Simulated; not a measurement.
# TiMoS3: what a guessed cell relaxes into

Aim: relax a trial structure of TiMoS3 and see where it ends.

Computed with an electronic-structure code (DFT PBE, scalar-relativistic, plane waves, PAW, unless a step's input says otherwise).

2 further runs of the same task are left out: 1 that didn't finish, 1 set aside as unsound or not needed.

## (1) The system as given

It takes space group P4mm (No. 99, tetragonal). Conventional cell: a = 4.343 Å, b = 4.343 Å, c = 5.985 Å, α = 90.00°, β = 90.00°, γ = 90.00°. Ti (site symmetry 4mm) is surrounded by 4 S at 2.75 Å. Mo (site symmetry 4mm) is surrounded by 5 S at 2.21 to 2.60 Å. Around S (site symmetry 2mm) lie 2 Mo at 2.21 Å and 2 Ti at 2.75 Å. Around S (site symmetry 4mm) lie 1 Mo at 2.60 Å.

Structure file:

```
CELL_PARAMETERS angstrom
4.34256 0.00000 0.00000
0.00000 4.34256 0.00000
0.00000 0.00000 5.98545
ATOMIC_POSITIONS crystal
Ti 0.00000 0.00000 0.63657
Mo 0.50000 0.50000 0.42530
S 0.50000 0.00000 0.35551
S 0.00000 0.50000 0.35551
S 0.50000 0.50000 0.86041
```

Recipe of the guess: random cell by space group and Wyckoff sites (P4mm, No. 99). The dimensions are guesses.

## (2) Probe: one point on a coarse mesh

input.yaml

```yaml
crystal:
  lattice:
    - [4.34255653, 0.0, 0.0]
    - [0.0, 4.34255653, 0.0]
    - [0.0, 0.0, 5.98544737]
  atoms:
    - { symbol: Ti, position: [0.0, 0.0, 0.63657446], spin: 1.0 }
    - { symbol: Mo, position: [0.5, 0.5, 0.42529738], spin: -1.0 }
    - { symbol: S, position: [0.5, 0.0, 0.35551181] }
    - { symbol: S, position: [0.0, 0.5, 0.35551181] }
    - { symbol: S, position: [0.5, 0.5, 0.86041103] }
basis:
  ecutwfc: 420
kpoints:
  mp_grid: { grid: [4, 4, 4] }
hamiltonian:
  xc: pbe
scf:
  occupations: { method: gaussian, width: 0.1 }
  lower_state_search: "off"
output:
  forces: true
  stress: true
  eigenvalues: true
  populations: true
magnetization:
  spin_polarized: true
```

Command:

```sh
> dft run input.yaml --threads 1 --pin off --max-ram 2560MiB --backend cpu --events-out ev --progress --plain --runs-dir out
```

Log, cut to the lines that bear on the results:

```text
[...]
SCF converged after 19 iterations
Magnetization: 0.8345 μB (22.4172 up, 21.5828 down)
Absolute magnetization: 1.6061 μB (∫|ρ↑−ρ↓|, with the PAW one-centre terms)
Spin contamination: 0.2512 ħ² per cell (⟨S²⟩ above its minimum at these occupations)
Per-site moments (μB) at R_I (Å): [(1.0086338415492342, 1.1330267846633206), (-0.15975532157627714, 0.9120747943232831), (-0.04075263651213567, 0.9120747943232831), (-0.040752636512135905, 0.9120747943232831), (-0.019929205461130126, 1.0742943139679852)]
Free energy (F): -10162.339718 eV
[...]
E sigma→0 (E₀):  -10162.330985 eV
Entropy (-TS):   -0.017467 eV (-3.493 meV/atom)
Fermi energy:    7.853327 eV
[...]
  atom   2  Mo     0.00000000     0.00000000     4.67063148
  atom   3  S      0.00000000     0.00000000    -0.45852311
  atom   4  S      0.00000000     0.00000000    -0.45852311
  atom   5  S     -0.00000000     0.00000000    -2.12668994
[...]
--- Stress (GPa, compression-positive) ---
        5.749795       0.000000       0.000000
        0.000000       5.749795       0.000000
        0.000000       0.000000      -9.667838
  P = ⅓ Tr σ = 0.6106 GPa (6.106 kbar)
--- Band table (eV; the first three rows and the last of 36) ---
[... band rows left out ...]
[...]
--- Löwdin populations: 5 sites ---
  site symbol       q [e]    m [muB]
     0     Ti     11.1049     1.2473
     1     Mo     13.8512    -0.2460
     2      S      6.0609    -0.0681
     3      S      6.0609    -0.0681
     4      S      6.5739    -0.0318
  spilling = 0.007914 (of n_electrons = 44.000000)
```

It took 11 s on 1 thread of Intel Xeon 6975P-C (Granite Rapids), shared host; peak memory 0.45 GiB.

Site by site:

```
atom  moment in the atom's sphere (μB)  Löwdin electrons
 Ti1                              1.01             11.10
 Mo2                             -0.16             13.85
  S3                             -0.04              6.06
  S4                             -0.04              6.06
  S5                             -0.02              6.57
```

The Löwdin counts miss 0.35 of the 44 electrons, which the atomic orbitals do not span, so they are no charges.

Read-out: pressure 0.6 GPa, largest force 4.67 eV/Å, gap on this mesh none (metal). A guess like this is first relaxed loosely on the coarse mesh.

## (3) Coarse relaxation

input.yaml: that of step 2 with these lines changed.

```diff
@@ -27 +27,6 @@
   spin_polarized: true
+relax:
+  adjacent_minimum: "off"
+  f_tol: 0.04
+  max_steps: 70
+  cell: { stress_tol: 0.4 }
```

Command:

```sh
> dft run input.yaml --threads 1 --pin off --max-ram 2560MiB --backend cpu --events-out ev --progress --plain --runs-dir out
```

Log:

```text
Warning: RAYON_NUM_THREADS=1 ignored (pool sized by the plan → 1); use --threads N
Engine: dft, x86_64-unknown-linux-gnu
Pseudopotentials: kind: paw
Pseudopotential: Ti, paw, valence charge 12, recommended cutoff 420 eV (normal), Ti.paw
Pseudopotential: Mo, paw, valence charge 14, recommended cutoff 420 eV (normal), Mo.paw
Pseudopotential: S, paw, valence charge 6, recommended cutoff 420 eV (normal), S.paw
Functional definition: PBE
  parameter kappa = 0.804
  parameter beta = 0.06672455060314922
  exchange = pbe_x(kappa = kappa, mu = beta*pi^2/3)
  correlation = pbe_c(beta = beta)
Crystal: 5 atoms, lattice volume = 112.872 Å³
Basis set: ecut = 420 eV, 2213 PW (Γ), exchange–correlation on 60×60×90 points (8 copies of the dense FFT grid, shifted against one another)
Bands: 28, of which v1, the nominal top of the filled ones, is band 22 counted from 1 (21 counted from 0)
Symmetry: 8 space group operations
Space group: P4mm (ITA 99), of the structure as read, at distance tolerance 4.8e-5 Å
Magnetic group: BNS 99.163 (UNI 823), of the structure as read, at distance tolerance 4.8e-5 Å
k-points: 18 of 64 (time reversal used)
Non-local potential: Ti, projectors of the file, l = 0: 3, l = 1: 2, l = 2: 3, l = 3: 1
Non-local potential: Mo, projectors of the file, l = 0: 3, l = 1: 2, l = 2: 2, l = 3: 1
Non-local potential: S, projectors of the file, l = 0: 2, l = 1: 2, l = 2: 2
PAW form: soft (Blöchl's): semilocal exchange-correlation on the pseudo side does not see the compensation charge
PAW one-centre angular grid: Ti, 590 points (default); XC on 64 Gauss nodes
PAW one-centre angular grid: Mo, 590 points (default); XC on 64 Gauss nodes
PAW one-centre angular grid: S, 110 points (default); XC on 64 Gauss nodes
Initial density: superposition of atomic densities (chi_scale 0.1, normalization cell, long waves kept (reshape's long-wave potential 0.05 eV rms))
Starting moments: Σ|m| = 2 μB on 2 of 5 sites
Starting magnetic order: compensated ferrimagnet; no operation exchanges its spin sublattices
Initial wavefunctions: pseudopotential atomic-orbital guess
Functional: x = pbe(κ = 0.804, μ = 0.2195149727645171), c = pbe(β = 0.06672455060314922)
SCF iter   1: F=—  HF=-10168.005409 eV  |F-HF|=—  |Δ(HF+E_count)|=         —  Δρ=8.66e-2 (↑8.66e-2 ↓8.39e-2)  dr2=6.81e1  dr2_m=6.53e-1  M=1.636 μB ∫|m|=1.925 μB  β_m=0.30  ethr=3.10e-3  ⟨swp⟩=5.8  Hψ=4661  notcnv=0
preconditioner: auto → Kerker (q_TF=auto, 2.332 Å⁻¹)  [metal: Δε(μ)=0.003 eV  Ē_g=6.502 eV  σ=0.100 eV  W_gap=0.02  n_scr=28 (ndim 8)  ℏωp=18.5 eV  f_vac=0.030  D(μ)=11.67/eV (n_scr^D=144)]
spin=Collinear: Kerker preconditioning applied to the charge; magnetization (m = ρ↑ − ρ↓) channel mixes plain (no charge-response kernel on spin).
SCF iter   2: F=—  HF=-10164.422682 eV  |F-HF|=—  |Δ(HF+E_count)|=    3.58e0  Δρ=7.58e-2 (↑7.58e-2 ↓2.70e-2)  dr2=1.92e1  dr2_m=8.68e-1  M=-0.160 μB ∫|m|=0.530 μB  β_m=0.30  ethr=3.10e-3  ⟨swp⟩=3.7  Hψ=2499  notcnv=0  defer=25
SCF iter   3: F=—  HF=-10162.499183 eV  |F-HF|=—  |Δ(HF+E_count)|=    1.92e0  Δρ=2.10e-2 (↑2.10e-2 ↓1.80e-2)  dr2=1.84e0  dr2_m=9.70e-2  M=0.445 μB ∫|m|=1.262 μB  β_m=0.30  ethr=3.10e-3  ⟨swp⟩=3.1  Hψ=2425  notcnv=0  defer=41
SCF iter   4: F=—  HF=-10162.715347 eV  |F-HF|=—  |Δ(HF+E_count)|=   2.16e-1  Δρ=4.75e-2 (↑4.75e-2 ↓2.08e-2)  dr2=1.00e1  dr2_m=2.97e-1  M=1.116 μB ∫|m|=1.956 μB  β_m=0.30  ethr=3.10e-3  ⟨swp⟩=3.2  Hψ=2127  notcnv=0  defer=42
SCF iter   5: F=—  HF=-10162.398507 eV  |F-HF|=—  |Δ(HF+E_count)|=   3.17e-1  Δρ=2.44e-2 (↑2.44e-2 ↓8.52e-3)  dr2=2.22e0  dr2_m=9.34e-2  M=0.525 μB ∫|m|=1.139 μB  β_m=0.30  ethr=3.10e-3  ⟨swp⟩=3.0  Hψ=2263  notcnv=0  defer=14
SCF iter   6: F=—  HF=-10162.295059 eV  |F-HF|=—  |Δ(HF+E_count)|=   1.03e-1  Δρ=1.24e-2 (↑1.24e-2 ↓7.42e-3)  dr2=5.27e-1  dr2_m=5.20e-2  M=0.802 μB ∫|m|=1.653 μB  β_m=0.30  ethr=3.10e-3  ⟨swp⟩=2.5  Hψ=1597  notcnv=0  defer=24
Mixer restart at iter 6: flushing history
spin-set hold released at iteration 6 (site moments contracting): the magnetisation degrees of freedom join the quasi-Newton model from the next iteration; the mixer history was flushed
SCF iter   7: F=—  HF=-10162.307130 eV  |F-HF|=—  |Δ(HF+E_count)|=   1.21e-2  Δρ=8.53e-3 (↑8.53e-3 ↓4.58e-3)  dr2=2.58e-1  dr2_m=1.88e-2  M=0.703 μB ∫|m|=1.433 μB  β_m=0.27  ethr=1.20e-3  ⟨swp⟩=2.4  Hψ=1410  notcnv=0  defer=23
SCF iter   8: F=—  HF=-10162.301786 eV  |F-HF|=—  |Δ(HF+E_count)|=   5.34e-3  Δρ=6.40e-3 (↑6.40e-3 ↓3.37e-3)  dr2=4.37e-2  dr2_m=2.03e-2  M=0.770 μB ∫|m|=1.575 μB  β_m=0.26  ethr=5.87e-4  ⟨swp⟩=2.1  Hψ=1296  notcnv=0  defer=31
SCF iter   9: F=—  HF=-10162.320472 eV  |F-HF|=—  |Δ(HF+E_count)|=   1.87e-2  Δρ=4.56e-3 (↑4.56e-3 ↓2.49e-3)  dr2=2.75e-2  dr2_m=1.01e-2  M=0.781 μB ∫|m|=1.590 μB  β_m=0.38  ethr=9.93e-5  ⟨swp⟩=1.5  Hψ=1081  notcnv=0  defer=29
SCF iter  10: F=—  HF=-10162.335865 eV  |F-HF|=—  |Δ(HF+E_count)|=   1.54e-2  Δρ=1.56e-3 (↑1.56e-3 ↓1.07e-3)  dr2=8.64e-3  dr2_m=1.14e-3  M=0.804 μB ∫|m|=1.610 μB  β_m=0.68  ethr=6.25e-5  ⟨swp⟩=2.1  Hψ=1637  notcnv=0  defer=30
SCF iter  11: F=—  HF=-10162.338722 eV  |F-HF|=—  |Δ(HF+E_count)|=   2.86e-3  Δρ=3.81e-4 (↑3.81e-4 ↓3.08e-4)  dr2=2.09e-3  dr2_m=1.71e-5  M=0.820 μB ∫|m|=1.617 μB  β_m=0.84  ethr=1.96e-5  ⟨swp⟩=2.1  Hψ=1496  notcnv=0  defer=30
SCF iter  12: F=—  HF=-10162.339636 eV  |F-HF|=—  |Δ(HF+E_count)|=   9.14e-4  Δρ=2.91e-4 (↑2.91e-4 ↓1.28e-4)  dr2=2.82e-4  dr2_m=2.10e-5  M=0.830 μB ∫|m|=1.612 μB  β_m=0.87  ethr=4.75e-6  ⟨swp⟩=2.0  Hψ=1414  notcnv=0  defer=30
SCF iter  13: F=—  HF=-10162.339739 eV  |F-HF|=—  |Δ(HF+E_count)|=   1.02e-4  Δρ=1.60e-4 (↑1.60e-4 ↓7.20e-5)  dr2=5.17e-5  dr2_m=9.41e-6  M=0.832 μB ∫|m|=1.612 μB  β_m=0.93  ethr=6.42e-7  ⟨swp⟩=2.0  Hψ=1408  notcnv=0  defer=30
SCF iter  14: F=—  HF=-10162.339715 eV  |F-HF|=—  |Δ(HF+E_count)|=   2.39e-5  Δρ=6.43e-5 (↑6.43e-5 ↓1.94e-5)  dr2=8.44e-6  dr2_m=1.38e-6  M=0.833 μB ∫|m|=1.609 μB  β_m=0.97  ethr=1.17e-7  ⟨swp⟩=2.0  Hψ=1358  notcnv=0  defer=29
SCF iter  15: F=—  HF=-10162.339718 eV  |F-HF|=—  |Δ(HF+E_count)|=   3.33e-6  Δρ=2.06e-5 (↑2.06e-5 ↓7.32e-6)  dr2=1.31e-6  dr2_m=1.31e-7  M=0.833 μB ∫|m|=1.607 μB  β_m=0.98  ethr=1.92e-8  ⟨swp⟩=2.0  Hψ=1331  notcnv=0  defer=29
SCF iter  16: F=—  HF=-10162.339718 eV  |F-HF|=—  |Δ(HF+E_count)|=   3.17e-7  Δρ=1.81e-5 (↑1.81e-5 ↓1.09e-5)  dr2=1.29e-6  dr2_m=7.44e-8  M=0.834 μB ∫|m|=1.607 μB  β_m=0.89  ethr=2.98e-9  ⟨swp⟩=2.1  Hψ=1453  notcnv=0  defer=29
iter 17 did not close the SCF: its close was put off for a magnetic moment that had not settled (scf_convergence_deferred on its scf_iter line)
SCF iter  17: F=-10162.339718 eV  HF=-10162.339718 eV  |F-HF|=1.95e-8  |Δ(HF+E_count)|=   1.87e-9  Δρ=4.71e-6 (↑4.38e-6 ↓4.71e-6)  dr2=1.98e-8  dr2_m=1.83e-8  M=0.834 μB ∫|m|=1.607 μB  β_m=0.95  ethr=2.27e-10  ⟨swp⟩=6.4  Hψ=3927  notcnv=0
iter 18 did not close the SCF: its close was put off for a magnetic moment that had not settled (scf_convergence_deferred on its scf_iter line)
SCF iter  18: F=-10162.339718 eV  HF=-10162.339718 eV  |F-HF|=2.43e-9  |Δ(HF+E_count)|=   4.32e-8  Δρ=2.91e-6 (↑2.65e-6 ↓2.91e-6)  dr2=6.81e-9  dr2_m=6.78e-9  M=0.834 μB ∫|m|=1.606 μB  β_m=0.97  ethr=4.50e-11  ⟨swp⟩=2.0  Hψ=3320  notcnv=0
SCF iter  19: F=-10162.339718 eV  HF=-10162.339718 eV  |F-HF|=4.24e-10  |Δ(HF+E_count)|=   1.58e-8  Δρ=1.37e-6 (↑8.08e-7 ↓1.37e-6)  dr2=2.59e-9  dr2_m=1.03e-9  M=0.834 μB ∫|m|=1.606 μB  ethr=1.55e-11  ⟨swp⟩=1.4  Hψ=2955  notcnv=0
the search or the solves at the SCF's close seem to have found levels that the self-consistency loop had missed (the run counts 1). By its estimate they hold under 1e-12 electrons; where the run keeps them, the occupations were computed again with them
SCF 1 converged in 19 iterations: F = -10162.339718 eV  dr2 = 2.59e-9
relax step   1: F+E_penalty+E_count = -10162.33971834 eV  Δ(F+E_penalty+E_count) = +0.000e0 eV  max|allowed force component| = 4.671e0 eV/Å  Δτ_max = 0.0000 Å  P = +0.611 GPa  Ω = 112.872 Å³  (19 SCF iters, dr2 threshold 1.00e-7 eV, accepted)
[... from here on, the SCF cycles and remarks between the steps are left out ...]
relax step   2: F+E_penalty+E_count = -10163.50261569 eV  Δ(F+E_penalty+E_count) = -1.163e0 eV  max|allowed force component| = 2.442e0 eV/Å  Δτ_max = 0.1972 Å  P = +0.436 GPa  Ω = 113.193 Å³  energy of the carried Pulay correction = -2.917e-5 eV  (11 SCF iters, dr2 threshold 5.00e-7 eV, accepted)
relax step   3: F+E_penalty+E_count = -10163.93193517 eV  Δ(F+E_penalty+E_count) = -4.293e-1 eV  max|allowed force component| = 1.360e0 eV/Å  Δτ_max = 0.1947 Å  P = +2.849 GPa  Ω = 113.738 Å³  energy of the carried Pulay correction = -7.868e-5 eV  (15 SCF iters, dr2 threshold 5.00e-7 eV, accepted)
relax step   4: F+E_penalty+E_count = -10164.04246465 eV  Δ(F+E_penalty+E_count) = -1.105e-1 eV  max|allowed force component| = 1.312e0 eV/Å  Δτ_max = 0.1928 Å  P = -1.957 GPa  Ω = 117.648 Å³  energy of the carried Pulay correction = -4.266e-4 eV  (31 SCF iters, dr2 threshold 5.00e-7 eV, accepted)
relax step   5: F+E_penalty+E_count = -10164.10719229 eV  Δ(F+E_penalty+E_count) = -6.473e-2 eV  max|allowed force component| = 2.663e-1 eV/Å  Δτ_max = 0.0635 Å  P = -0.105 GPa  Ω = 119.762 Å³  energy of the carried Pulay correction = -6.098e-4 eV  (14 SCF iters, dr2 threshold 5.00e-7 eV, accepted)
relax step   6: F+E_penalty+E_count = -10164.11124317 eV  Δ(F+E_penalty+E_count) = -4.051e-3 eV  max|allowed force component| = 1.012e-1 eV/Å  Δτ_max = 0.0205 Å  P = +0.068 GPa  Ω = 119.951 Å³  energy of the carried Pulay correction = -6.261e-4 eV  (15 SCF iters, dr2 threshold 5.00e-7 eV, accepted)
relax step   7: F+E_penalty+E_count = -10164.11348084 eV  Δ(F+E_penalty+E_count) = -2.238e-3 eV  max|allowed force component| = 4.802e-2 eV/Å  Δτ_max = 0.0175 Å  P = +0.131 GPa  Ω = 119.700 Å³  energy of the carried Pulay correction = -6.045e-4 eV  (19 SCF iters, dr2 threshold 5.00e-7 eV, accepted)
relax step   8: F+E_penalty+E_count = -10164.11705877 eV  Δ(F+E_penalty+E_count) = -3.578e-3 eV  max|allowed force component| = 8.924e-2 eV/Å  Δτ_max = 0.0241 Å  P = +0.094 GPa  Ω = 119.863 Å³  energy of the carried Pulay correction = -6.185e-4 eV  (19 SCF iters, dr2 threshold 1.44e-7 eV, accepted)
relax step   9: F+E_penalty+E_count = -10164.12014171 eV  Δ(F+E_penalty+E_count) = -3.083e-3 eV  max|allowed force component| = 1.059e-1 eV/Å  Δτ_max = 0.0243 Å  P = +0.059 GPa  Ω = 119.803 Å³  energy of the carried Pulay correction = -6.133e-4 eV  (17 SCF iters, dr2 threshold 4.98e-7 eV, accepted)
relax step  10: F+E_penalty+E_count = -10164.11864941 eV  Δ(F+E_penalty+E_count) = +1.492e-3 eV  max|allowed force component| = 1.045e-1 eV/Å  Δτ_max = 0.0627 Å  P = +0.238 GPa  Ω = 118.275 Å³  energy of the carried Pulay correction = -4.812e-4 eV  (15 SCF iters, dr2 threshold 5.00e-7 eV, rejected (line search))
relax step  11: F+E_penalty+E_count = -10164.12166215 eV  Δ(F+E_penalty+E_count) = -1.520e-3 eV  max|allowed force component| = 4.376e-2 eV/Å  Δτ_max = 0.0314 Å  P = +0.128 GPa  Ω = 118.441 Å³  energy of the carried Pulay correction = -4.957e-4 eV  (16 SCF iters, accepted)
relax step  12: F+E_penalty+E_count = -10164.12239987 eV  Δ(F+E_penalty+E_count) = -7.377e-4 eV  max|allowed force component| = 1.887e-2 eV/Å  Δτ_max = 0.0192 Å  P = -0.005 GPa  Ω = 119.069 Å³  energy of the carried Pulay correction = -5.501e-4 eV  (15 SCF iters, dr2 threshold 1.20e-7 eV, accepted)
relax step  13: F+E_penalty+E_count = -10164.12299849 eV  Δ(F+E_penalty+E_count) = -5.986e-4 eV  max|allowed force component| = 1.937e-2 eV/Å  Δτ_max = 0.0000 Å  P = -0.004 GPa  Ω = 119.069 Å³  stress off target by 8.45e-2 GPa  SCF on the basis re-selected at this cell (its energy is not comparable with the rows above)  (7 SCF iters)
basis re-selected at this cell: Δ(F+E_penalty+E_count) = -5.986e-4 eV, ΔP = +0.001 GPa vs the last step (what re-selecting the basis moved, of the pressure what is left beyond the Pulay correction that the steps carried, after the strain that the cell walked since its last selection, with what the two solves' SCF thresholds leave and, on support functions, any second-order correction that the steps lacked; it is no measure of the basis error at this ecutwfc). This SCF's stress stands 8.45e-2 GPa from its target on what of the cell is left free (relax.cell.stress_tol is 4.00e-1 GPa) and its largest allowed force component is 1.94e-2 eV/Å (relax.f_tol is 4.00e-2 eV/Å): within both
SCF converged after 7 iterations
Magnetization: -0.4119 μB (21.7941 up, 22.2059 down)
Absolute magnetization: 0.4876 μB (∫|ρ↑−ρ↓|, with the PAW one-centre terms)
Spin contamination: 0.0378 ħ² per cell (⟨S²⟩ above its minimum at these occupations)
Per-site moments (μB) at R_I (Å): [(-0.26908895872802996, 0.998273059982705), (-0.005249816762839656, 0.8829365102810307), (0.007527617671938088, 0.998273059982705), (0.007527617671937993, 0.998273059982705), (-0.001382118411785634, 0.8829365102810307)]
Free energy (F): -10164.122998 eV
Harris-Foulkes:  -10164.122998 eV  (|F-HF|=2.55e-9)
Internal energy: -10164.098467 eV  (E = F + TS)
E sigma→0 (E₀):  -10164.110733 eV
Entropy (-TS):   -0.024531 eV (-4.906 meV/atom)
Fermi energy:    7.368504 eV
--- Per-component energies (eV) ---
  E_band       = -495.110907
  E_kinetic    = 1033.940464
  E_local      = -4216.063008  (includes V_loc(G=0)·N_el)
  E_nonlocal   = 238.476366
  E_hartree    = 1695.183492
  E_xc         = -570.838106
  E_vxc        = -611.247298  (∫ρ·V_xc dr)
  E_paw        = -6050.507754  (= ΣΔE_a)
  E_vpaw       = -330.585224  (= ΣTr[D̂ρ^β])
  E_aug_tail   = 0.000174  (compensation charges beyond the density's cutoff)
  E_ewald      = -2294.290094
  E_smearing   = -0.024531  (= −TS)
  E_closure    = 0.000000  (closes the sum)
  Σ components = -10164.122998   (vs F -10164.122998, Δ=0.00e0)
--- Forces (eV/Å), atoms counted from 1 ---
  atom   1  Ti    -0.00000000     0.00000000    -0.01133565
  atom   2  Mo    -0.00000000     0.00000000     0.01936647
  atom   3  S      0.00000000     0.00000000     0.00513563
  atom   4  S     -0.00000000    -0.00000000     0.00513563
  atom   5  S      0.00000000     0.00000000    -0.01829477
  max |Σ_I F_I| component: 7.31e-6 eV/Å
--- Stress (GPa, compression-positive) ---
        0.036539       0.000000      -0.000000
        0.000000       0.036539      -0.000000
       -0.000000      -0.000000      -0.084459
  P = ⅓ Tr σ = -0.0038 GPa (-0.038 kbar)
--- Band table (eV; the first three rows and the last of 36) ---
  k-point 0 ↑: bands = ["-54.3449", "-50.1642", "-28.6786", "-28.4091", "-28.4091", "-26.4930", "-26.4371", "-26.4371", "-7.5462", "-5.7314", "-5.3681", "1.2031", "1.2031", "1.6284", "3.3996", "3.5251", "4.1705", "4.1705", "4.5765", "5.0868", "5.0868", "7.4758", "8.1530", "8.8974", "8.8974", "9.2228", "9.6163", "9.7069"]
[... 3 lines left out ...]
--- Relaxed structure (12 steps of the walk, 11 accepted, 1 SCFs on fresh bases) ---
  F+E_penalty+E_count = -10164.12299849 eV   max|allowed force component| = 1.937e-2 eV/Å   (the final SCF, on the basis selected at the relaxed cell)
  cell:  # Å, volume = 119.0687 Å³
    - [4.36391993813596, 8.652868653707437e-35, -1.0989143190208443e-32]
    - [8.652868653707437e-35, 4.36391993813596, 0.0]
    - [-1.5146593429927447e-32, 0.0, 6.252361114620311]
  atoms:
    - { symbol: Ti, position: [1.871575950518284e-33, 8.236092143148846e-84, 0.520030376491005] }
    - { symbol: Mo, position: [0.5, 0.5, 0.5328556547714576] }
    - { symbol: S, position: [0.5, 1.3363823550460978e-51, 0.3526108951797404] }
    - { symbol: S, position: [2.8472790526842147e-33, 0.5, 0.3526108951797404] }
    - { symbol: S, position: [0.5, 0.5, 0.8751986683780566] }
--- Löwdin populations: 5 sites ---
  site symbol       q [e]    m [muB]
     0     Ti     11.2917    -0.3904
     1     Mo     13.7559    -0.0254
     2      S      6.2069     0.0136
     3      S      6.2069     0.0136
     4      S      6.2006    -0.0070
  spilling = 0.007680 (of n_electrons = 44.000000)
```

It took 2.1 min on 1 thread of Intel Xeon 6975P-C (Granite Rapids), shared host; peak memory 0.48 GiB.

Relaxation path:

```
step  energy from step 1 (eV/cell)  largest force component (eV/Å)  pressure (GPa)  volume (Å³)
   1                        0.0000                          4.6706            0.61       112.87
   2                       -1.1629                          2.4422            0.44       113.19
   3                       -1.5922                          1.3603            2.85       113.74
   4                       -1.7027                          1.3122           -1.96       117.65
   5                       -1.7675                          0.2663           -0.10       119.76
   6                       -1.7715                          0.1012            0.07       119.95
   7                       -1.7738                          0.0480            0.13       119.70
   8                       -1.7773                          0.0892            0.09       119.86
   9                       -1.7804                          0.1059            0.06       119.80
  10                       -1.7789                          0.1045            0.24       118.27
  11                       -1.7819                          0.0438            0.13       118.44
  12                       -1.7827                          0.0189           -0.01       119.07
  13                       -1.7833                          0.0194            0.00       119.07
```

Step 1 is the start. Step 13 repeats the geometry before it on a plane-wave basis chosen anew for that cell, so its energy need not be comparable with the rows above. Step 10 was tried and not accepted.

|  | before | after | change |
| --- | --- | --- | --- |
| a (Å) | 4.343 | 4.364 | +0.5 % |
| b (Å) | 4.343 | 4.364 | +0.5 % |
| c (Å) | 5.985 | 6.252 | +4.5 % |
| volume (Å³/atom) | 22.57 | 23.81 | +5.5 % |
| shortest distance (Å) | 2.211 | 2.140 | -3.2 % |
| space group (0.01 Å) | P4mm | P4mm | same |

The run keeps the 8 symmetry operations of the start, so it could not have lowered the symmetry.

Site by site:

| atom | moment in the atom's sphere (μB) | Löwdin electrons |
| --- | --- | --- |
| Ti1 | -0.27 | 11.29 |
| Mo2 | -0.01 | 13.76 |
| S3 | 0.01 | 6.21 |
| S4 | 0.01 | 6.21 |
| S5 | 0.00 | 6.20 |

The Löwdin counts miss 0.34 of the 44 electrons, which the atomic orbitals do not span, so they are no charges.

(Part 1 of 3 ends here.)
